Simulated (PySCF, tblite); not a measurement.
# C₆H₉FO₂: geometry, infrared bands and NMR shifts

Aim: predict the infrared bands and NMR shifts of C₆H₉FO₂ (`CC/C(=C\C(=O)F)OC`).

Programs: tblite 0.8.0 and PySCF 2.14.0, with density-fitted response routines of our own. Each step states its level of theory. These are calculated values for one molecule in the gas phase, unless marked as measured. Atoms count from 0, in the outputs and in this text.

### Step 1. Starting geometry

18 atoms, charge 0, multiplicity 1; geometry from: force field or distance geometry start.

Bonds of the start (Å): C0–C1 1.53, C1–C2 1.46, C2–C3 1.31, C3–C4 1.43, C4–O5 1.26, C4–F6 1.36, C2–O7 1.41, O7–C8 1.41, C0–H9 1.09, C0–H10 1.10, C0–H11 1.12, C1–H12 1.07, C1–H13 1.13, C3–H14 1.11, C8–H15 1.11, C8–H16 1.11, C8–H17 1.13.

### Step 2. Geometry optimisation with GFN2-xTB

The job: settings as JSON, then the geometry in Å.

```
{"job": {"kind": "relax", "xc": "GFN2-xTB", "basis": "xTB"}, "charge": 0, "multiplicity": 1}
C      2.239200    -0.653700     0.008000
C      1.252500    -0.079100    -1.017900
C     -0.112200    -0.055300    -0.513200
C     -0.865300     1.011600    -0.379400
C     -0.498700     2.368100    -0.651700
O     -1.366100     3.255500    -0.454300
F      0.694700     2.791300    -1.137500
O     -0.682400    -1.294300    -0.165500
C     -2.007000    -1.429400     0.303200
H      3.085300    -1.110200    -0.513700
H      2.628000     0.117400     0.687500
H      1.697400    -1.488600     0.526900
H      1.688700     0.837900    -1.361000
H      1.301800    -0.828900    -1.865700
H     -1.886500     0.852900     0.015100
H     -2.285500    -2.476500     0.533100
H     -2.674000    -1.028600    -0.493100
H     -2.218600    -0.783800     1.202900
```

Started as:

```bash
OMP_NUM_THREADS=1 python probes_run.py task.json out
```

One launch serves the whole session: the jobs run in the order shown.

What it wrote:

```text
step      E/eV     max force
  0    -823.30524    5.093
  1    -823.59418    6.248
  2    -823.80899    1.508
  3    -823.88381    0.948
  4    -823.99763    0.547
  5    -824.02105    0.529
  6    -824.04836    0.396
  7    -824.06363    0.260
  8    -824.07509    0.212
  9    -824.08190    0.220
 10    -824.08706    0.225
 11    -824.09213    0.179
 12    -824.09717    0.153
 13    -824.10129    0.131
 14    -824.10495    0.147
 15    -824.10903    0.183
 16    -824.11322    0.174
 17    -824.11628    0.125
 18    -824.11805    0.090
 19    -824.11944    0.087
 20    -824.12132    0.101
 21    -824.12366    0.116
 22    -824.12583    0.114
 23    -824.12748    0.111
 24    -824.12894    0.104
 25    -824.13036    0.112
 26    -824.13161    0.104
 27    -824.13266    0.082
 28    -824.13366    0.078
 29    -824.13482    0.082
 30    -824.13614    0.097
 31    -824.13751    0.088
 32    -824.13892    0.087
 33    -824.14034    0.091
 34    -824.14161    0.084
 35    -824.14261    0.084
 36    -824.14344    0.067
 37    -824.14432    0.072
 38    -824.14538    0.095
 39    -824.14649    0.095
 40    -824.14750    0.098
 41    -824.14847    0.101
 42    -824.14958    0.091
 43    -824.15083    0.102
 44    -824.15188    0.082
 45    -824.15245    0.058
 46    -824.15272    0.059
 47    -824.15305    0.070
 48    -824.15342    0.064
 49    -824.15416    0.044
 50    -824.15441    0.046
 51    -824.15479    0.046
 52    -824.15513    0.042
 53    -824.15557    0.052
 54    -824.15591    0.050
 55    -824.15614    0.034
 56    -824.15630    0.035
 57    -824.15645    0.035
 58    -824.15662    0.037
 59    -824.15685    0.047
 60    -824.15717    0.059
 61    -824.15765    0.071
 62    -824.15827    0.079
 63    -824.15896    0.071
 64    -824.15963    0.057
 65    -824.16030    0.061
 66    -824.16101    0.069
 67    -824.16179    0.085
 68    -824.16267    0.084
 69    -824.16370    0.103
 70    -824.16501    0.111
 71    -824.16664    0.096
 72    -824.16830    0.118
 73    -824.16972    0.107
 74    -824.17092    0.121
 75    -824.16962    0.175
 76    -824.17299    0.109
 77    -824.17404    0.077
 78    -824.17790    0.104
 79    -824.17910    0.096
 80    -824.18143    0.091
 81    -824.18290    0.089
 82    -824.18415    0.071
 83    -824.18487    0.070
 84    -824.18552    0.071
 85    -824.18609    0.065
 86    -824.18664    0.048
 87    -824.18694    0.030
 88    -824.18710    0.030
 89    -824.18720    0.025
 90    -824.18730    0.021
 91    -824.18740    0.023
 92    -824.18752    0.028
 93    -824.18768    0.027
 94    -824.18787    0.027
 95    -824.18808    0.028
 96    -824.18828    0.033
 97    -824.18849    0.040
 98    -824.18866    0.040
 99    -824.18879    0.027
100    -824.18890    0.028
101    -824.18902    0.031
102    -824.18917    0.033
103    -824.18934    0.031
104    -824.18950    0.029
105    -824.18966    0.031
106    -824.18989    0.040
107    -824.19026    0.104
108    -824.19081    0.065
109    -824.19150    0.088
110    -824.19211    0.074
111    -824.19245    0.063
112    -824.19272    0.042
113    -824.19296    0.027
114    -824.19306    0.014
115    -824.19308    0.013
116    -824.19310    0.010
117    -824.19312    0.006
```

Hardware: 1 thread of Arm Neoverse N1, shared host.

Along the way: (not every step is listed)

| step | energy from step 0 (eV) | largest force (eV/Å) |
| --- | --- | --- |
| 0 | 0.0000 | 5.0932 |
| 1 | -0.2889 | 6.2481 |
| 2 | -0.5037 | 1.5085 |
| 3 | -0.5786 | 0.9477 |
| 4 | -0.6924 | 0.5466 |
| 5 | -0.7158 | 0.5291 |
| 6 | -0.7431 | 0.3957 |
| 7 | -0.7584 | 0.2599 |
| 8 | -0.7699 | 0.2120 |
| 18 | -0.8128 | 0.0899 |
| 28 | -0.8284 | 0.0778 |
| 38 | -0.8401 | 0.0947 |
| 48 | -0.8482 | 0.0638 |
| 58 | -0.8514 | 0.0368 |
| 68 | -0.8574 | 0.0835 |
| 78 | -0.8727 | 0.1043 |
| 88 | -0.8819 | 0.0298 |
| 98 | -0.8834 | 0.0398 |
| 108 | -0.8856 | 0.0646 |
| 112 | -0.8875 | 0.0422 |
| 113 | -0.8877 | 0.0267 |
| 114 | -0.8878 | 0.0142 |
| 115 | -0.8878 | 0.0132 |
| 116 | -0.8879 | 0.0100 |
| 117 | -0.8879 | 0.0064 |

Distances of close pairs at the start and the end, largest changes first:

```
  bond  before (Å)  after (Å)  change (Å)
 C2–O7       1.408      1.338      -0.069
 C4–O5       1.257      1.190      -0.067
 C1–C2       1.455      1.501      +0.046
 C2–C3       1.313      1.354      +0.042
C1–H13       1.133      1.091      -0.042
C0–H11       1.122      1.087      -0.035
C8–H17       1.127      1.093      -0.034
C3–H14       1.106      1.080      -0.026
```

The next job starts from the end point, and lists it.

### Step 3. Infrared spectrum with GFN2-xTB

The job: settings as JSON, then the geometry in Å.

```
{"job": {"kind": "ir", "xc": "GFN2-xTB", "basis": "xTB"}, "charge": 0, "multiplicity": 1}
C      2.199227    -0.300943    -0.000859
C      1.157093    -0.373748    -1.120443
C     -0.227131    -0.185499    -0.571624
C     -0.818685     0.993038    -0.262611
C     -0.312059     2.326121    -0.417436
O     -0.860563     3.347254    -0.148798
F      0.959022     2.405561    -0.942962
O     -0.812091    -1.375310    -0.390778
C     -2.108270    -1.465197     0.162855
H      3.187387    -0.493694    -0.409065
H      2.201921     0.684135     0.456504
H      1.987999    -1.044193     0.764244
H      1.378191     0.378777    -1.874374
H      1.193338    -1.361980    -1.581863
H     -1.815651     1.004453     0.152802
H     -2.337317    -2.528648     0.201236
H     -2.843364    -0.956095    -0.465867
H     -2.137806    -1.047714     1.172621
```

What it wrote:

```text
mode    cm-1     km/mol
  1      39.9      0.35
  2      95.3      0.71
  3     119.6      0.24
  4     165.1      7.20
  5     185.4      4.21
  6     201.3      0.61
  7     244.7      3.34
  8     255.8      0.89
  9     270.0      2.64
 10     354.6      1.09
 11     492.6      2.53
 12     505.5      1.57
 13     626.2      6.36
 14     649.2     34.76
 15     661.8     22.42
 16     791.1     79.00
 17     819.1     23.37
 18     820.3     47.64
 19     874.5     87.64
 20     990.6     16.59
 21    1053.8     29.33
 22    1080.8     26.09
 23    1098.1     54.46
 24    1112.4      2.63
 25    1137.1     39.07
 26    1186.1    286.67
 27    1219.3     12.03
 28    1267.5     58.44
 29    1293.1      4.56
 30    1330.3     54.91
 31    1395.8      2.04
 32    1408.1      3.05
 33    1462.3      8.61
 34    1466.9      4.26
 35    1471.6      6.80
 36    1493.5      9.78
 37    1494.6      3.23
 38    1629.9    633.09
 39    1803.5    683.99
 40    2959.4     21.74
 41    2968.0     15.69
 42    2997.8     15.32
 43    3027.0      0.25
 44    3034.3      5.78
 45    3043.2     30.64
 46    3051.7     26.42
 47    3061.3     16.04
 48    3101.0      9.07
```

Which atoms move in the most intense modes:

```csv
cm⁻¹,km/mol,atoms
791,79.0,"F6 34 %, C3 27 %, C1 11 %"
874,87.6,"C4 15 %, C3 12 %, C1 10 %"
1098,54.5,"O7 19 %, H12 17 %, H13 14 %, C1 14 %"
1186,286.7,"H14 28 %, C4 24 %, C2 13 %, C3 11 %"
1268,58.4,"C2 24 %, H12 24 %, O7 20 %, C3 12 %"
1330,54.9,"C2 25 %, H14 25 %, C1 19 %, H13 15 %"
1630,633.1,"C2 51 %, C3 43 %"
1804,684.0,"C4 61 %, O5 37 %"
```

### Step 4. NMR shieldings: PBE0/pcSseg-1

Settings changed since step 3:

```diff
@@ -1,2 +1,2 @@
-{"job": {"kind": "ir", "xc": "GFN2-xTB", "basis": "xTB"}, "charge": 0, "multiplicity": 1}
+{"job": {"kind": "nmr", "xc": "PBE0", "basis": "pcSseg-1"}, "charge": 0, "multiplicity": 1}
 C      2.199227    -0.300943    -0.000859
```

Level: GIAO PBE0/pcSseg-1 NMR shielding, non-relativistic, gas phase.

What it wrote:

```text
coarse grid: 15360 points
cycle   1  E = -483.4906963662  dE =  1.380e+00  |g| = 9.937e-01  |ddm| = 3.776e+00
cycle   2  E = -483.0328467074  dE =  4.578e-01  |g| = 1.855e+00  |ddm| = 2.238e+00
cycle   3  E = -483.6577531541  dE = -6.249e-01  |g| = 3.109e-01  |ddm| = 1.716e+00
cycle   4  E = -483.6750443024  dE = -1.729e-02  |g| = 8.915e-02  |ddm| = 2.950e-01
cycle   5  E = -483.6760451472  dE = -1.001e-03  |g| = 3.375e-02  |ddm| = 6.949e-02
cycle   6  E = -483.6762753046  dE = -2.302e-04  |g| = 9.982e-03  |ddm| = 3.277e-02
cycle   7  E = -483.6762952354  dE = -1.993e-05  |g| = 3.463e-03  |ddm| = 1.074e-02
cycle   8  E = -483.6762975821  dE = -2.347e-06  |g| = 8.388e-04  |ddm| = 3.090e-03
final grid: 149616 points
cycle   9  E = -483.7577367858  dE = -3.623e-05  |g| = 1.496e-02  |ddm| = 3.812e-02
cycle  10  E = -483.7576517394  dE =  8.505e-05  |g| = 2.622e-02  |ddm| = 2.798e-02
cycle  11  E = -483.7577781756  dE = -1.264e-04  |g| = 3.334e-03  |ddm| = 1.986e-02
cycle  12  E = -483.7577803270  dE = -2.151e-06  |g| = 4.912e-04  |ddm| = 2.422e-03
cycle  13  E = -483.7577803561  dE = -2.903e-08  |g| = 2.467e-04  |ddm| = 5.357e-04
cycle  14  E = -483.7577803672  dE = -1.110e-08  |g| = 6.914e-05  |ddm| = 2.485e-04
cycle  15  E = -483.7577803682  dE = -1.016e-09  |g| = 2.325e-05  |ddm| = 7.678e-05
cycle  16  E = -483.7577803683  dE = -1.170e-10  |g| = 4.460e-06  |ddm| = 2.166e-05
converged SCF energy = -483.7577803683

GIAO shielding tensors (ppm)
atom      isotropic    diamagn.    paramagn.     s11        s22        s33       span
  0 C      169.750     247.223     -77.473    155.491    167.633    186.126     30.636
  1 C      152.885     248.420     -95.535    138.391    146.383    173.881     35.490
  2 C       -4.720     257.139    -261.859   -118.694     -0.019    104.553    223.246
  3 C       97.497     260.405    -162.908     35.103    107.855    149.534    114.430
  4 C       23.339     246.641    -223.302    -89.054     46.989    112.082    201.135
  5 O     -102.679     400.296    -502.975   -330.892   -204.355    227.211    558.103
  6 F      147.267     480.865    -333.597    -64.304    205.235    300.871    365.174
  7 O      175.606     399.151    -223.544     59.929    184.884    282.006    222.077
  8 C      130.073     246.272    -116.199     99.861    111.260    179.099     79.238
  9 H       30.483      28.206       2.277     26.346     27.098     38.005     11.659
 10 H       30.267      30.742      -0.475     25.493     30.339     34.968      9.476
 11 H       30.584      30.735      -0.151     26.177     29.478     36.096      9.919
 12 H       28.380      30.665      -2.285     25.046     27.683     32.410      7.364
 13 H       29.604      30.839      -1.235     25.346     29.059     34.407      9.061
 14 H       27.123      34.478      -7.355     22.904     26.588     31.878      8.974
 15 H       27.458      28.254      -0.796     23.349     25.977     33.048      9.699
 16 H       28.065      29.216      -1.151     24.783     25.738     33.673      8.890
 17 H       28.137      30.787      -2.650     25.029     25.768     33.614      8.584
```

It took 65 s on 1 thread of Arm Neoverse N1, shared host; peak memory 0.91 GiB.

The references, computed at this level on geometries of the same kind, shield at (ppm): 1H TMS 31.72, 13C TMS 186.9, 19F CFCl3 170.9, 17O H2O 336.1. Their shielding less the atom's gives the shift. The references are single molecules in the gas phase, so shifts against H2O, NH3 or PH3 are not on the usual liquid scales. Atoms listed in one row are averaged.

| atoms | environment | σ (ppm) | δ (ppm) | δ scaled to CDCl3 |
| --- | --- | --- | --- | --- |
| C2 | alkene carbon bearing oxygen | -4.7 | 191.6 | 185.1 |
| C4 | carbonyl carbon | 23.3 | 163.6 | 157.7 |
| C3 | β carbon of an enol-ether or enamine type C=C | 97.5 | 89.4 | 85.4 |
| C8 | methyl carbon bonded to O | 130.1 | 56.9 | 53.6 |
| C1 | allylic sp3 CH2 | 152.9 | 34.0 | 31.3 |
| C0 | methyl carbon | 169.8 | 17.2 | 14.8 |
| H14 | hydrogen on a β carbon of an enol-ether or enamine type C=C | 27.12 | 4.59 | 4.44 |
| H15, H16, H17 | hydrogen on a methyl carbon bonded to O | 27.89 | 3.83 | 3.72 |
| H12, H13 | hydrogen on an allylic sp3 CH2 | 28.99 | 2.72 | 2.67 |
| H9, H10, H11 | hydrogen on a methyl carbon | 30.44 | 1.27 | 1.30 |
| O5 | carbonyl oxygen | -102.7 | 438.8 | – |
| O7 | ether oxygen | 175.6 | 160.5 | – |
| F6 | fluorine bonded to C | 147.3 | 23.7 | – |

The scaled column applies a straight-line fit of computed shieldings to shifts measured in CDCl3, and one for carbons that bear F (root-mean-square error 0.16 ppm for H, 1.9 ppm for C).

The run also stored atomic charges by several schemes (e):

```csv
atoms,Mulliken,IAO,Hirshfeld,ESP fit
C0,-0.28,-0.41,-0.12,-0.25
C1,-0.19,-0.27,-0.08,0.11
C2,0.22,0.28,0.12,0.20
C3,-0.36,-0.35,-0.12,-0.50
C4,0.59,0.59,0.21,0.72
O5,-0.37,-0.41,-0.25,-0.48
F6,-0.30,-0.31,-0.09,-0.26
O7,-0.46,-0.29,-0.07,-0.20
C8,-0.05,-0.21,-0.02,-0.20
```

Mayer bond orders: C0–C1 1.03, C1–C2 1.03, C2–C3 1.59, C3–C4 1.13, C4–O5 2.00, C4–F6 0.93, C2–O7 1.09, O7–C8 0.88.

Orbitals, density, ELF and potential are computed afterwards from the orbital file.

Frontier orbitals at PBE0/pcSseg-1, with the share of their density that lies nearest to each atom:

```
orbital  energy (eV)                    lies on
   HOMO        -7.49  C3 39 %; O7 18 %; C2 14 %
   LUMO        -1.25  C2 32 %; C4 21 %; O5 16 %
```

ELF in a plane through or near 8 of the atoms.

Values, 10 rows by 14 columns:
```
0.00 0.00 0.00 0.00 0.00 0.00 0.00 0.00 0.00 0.00 0.00 0.00 0.00 0.00
0.00 0.00 0.00 0.00 0.00 0.15 0.37 0.27 0.03 0.00 0.00 0.00 0.00 0.00
0.00 0.00 0.00 0.00 0.01 0.33 0.76 0.84 0.46 0.00 0.00 0.00 0.00 0.00
0.00 0.00 0.00 0.11 0.83 0.75 0.92 0.56 0.42 0.90 0.01 0.00 0.00 0.00
0.00 0.00 0.00 0.00 0.22 0.23 0.20 0.31 0.64 0.31 0.24 0.28 0.00 0.00
0.00 0.00 0.02 0.11 0.33 0.71 0.75 0.22 0.70 0.56 0.30 0.30 0.01 0.00
0.00 0.00 0.79 1.00 0.91 0.57 0.17 0.09 0.91 0.29 0.99 0.99 0.43 0.00
0.00 0.00 0.01 0.33 0.10 0.01 0.00 0.00 0.04 0.00 0.41 0.28 0.00 0.00
0.00 0.00 0.00 0.00 0.00 0.00 0.00 0.00 0.00 0.00 0.00 0.00 0.00 0.00
0.00 0.00 0.00 0.00 0.00 0.00 0.00 0.00 0.00 0.00 0.00 0.00 0.00 0.00
```
The map spans 11.4 Å across and 12.1 Å up, centred on the molecule. Atoms in the plane (x, y in Å): C3 (0.4, 1.2), C4 (-0.5, 2.3), O5 (-0.3, 3.4), O7 (1.2, -1.0), C8 (2.5, -0.7), H9 (-2.8, -1.6), H14 (1.4, 1.6), H15 (3.1, -1.6).

On the surface of density 0.002 e/bohr³ the electrostatic potential runs from -1.75 V near O5 to 1.30 V near H15.

### Step 5. What came out

| quantity | value |
| --- | --- |
| strongest single infrared mode (GFN2-xTB) | 1804 cm⁻¹, 684 km/mol |
| zero-point energy (GFN2-xTB) | 88.4 kcal/mol |
| 13C shifts against TMS (PBE0/pcSseg-1) | 191.6, 163.6, 89.4, 56.9, 34.0, 17.2 ppm |
| 1H shifts against TMS (PBE0/pcSseg-1) | 4.59, 3.83, 2.72, 1.27 ppm |
| 17O shifts against H2O (PBE0/pcSseg-1) | 438.8, 160.5 ppm |
| 19F shifts against CFCl3 (PBE0/pcSseg-1) | 23.7 ppm |
| surface potential, least and greatest | -1.75 V and 1.30 V |

In words: Over 117 steps the energy fell by 0.888 eV; of the bonded pairs, C2–O7 changed most, 1.408 to 1.338 Å. All 48 modes are real, so the xTB geometry is a minimum. The strongest single mode, at 1804 cm⁻¹, moves mainly C4 and O5. Unscaled tight-binding wavenumbers are off by several per cent, some by more. Its intensities can rank the bands wrongly. C2 (alkene carbon bearing oxygen) lies farthest downfield among carbon, at 191.6 ppm; an sp2 carbon further deshielded by the attached heteroatom. At PBE0/pcSseg-1: Shielding is most anisotropic at O5 (span 558 ppm, paramagnetic term -503 ppm). At PBE0/pcSseg-1, counted by nearest atom on the grid, the HOMO lies on C3 39 %; O7 18 %, the LUMO on C2 32 %; C4 21 %.
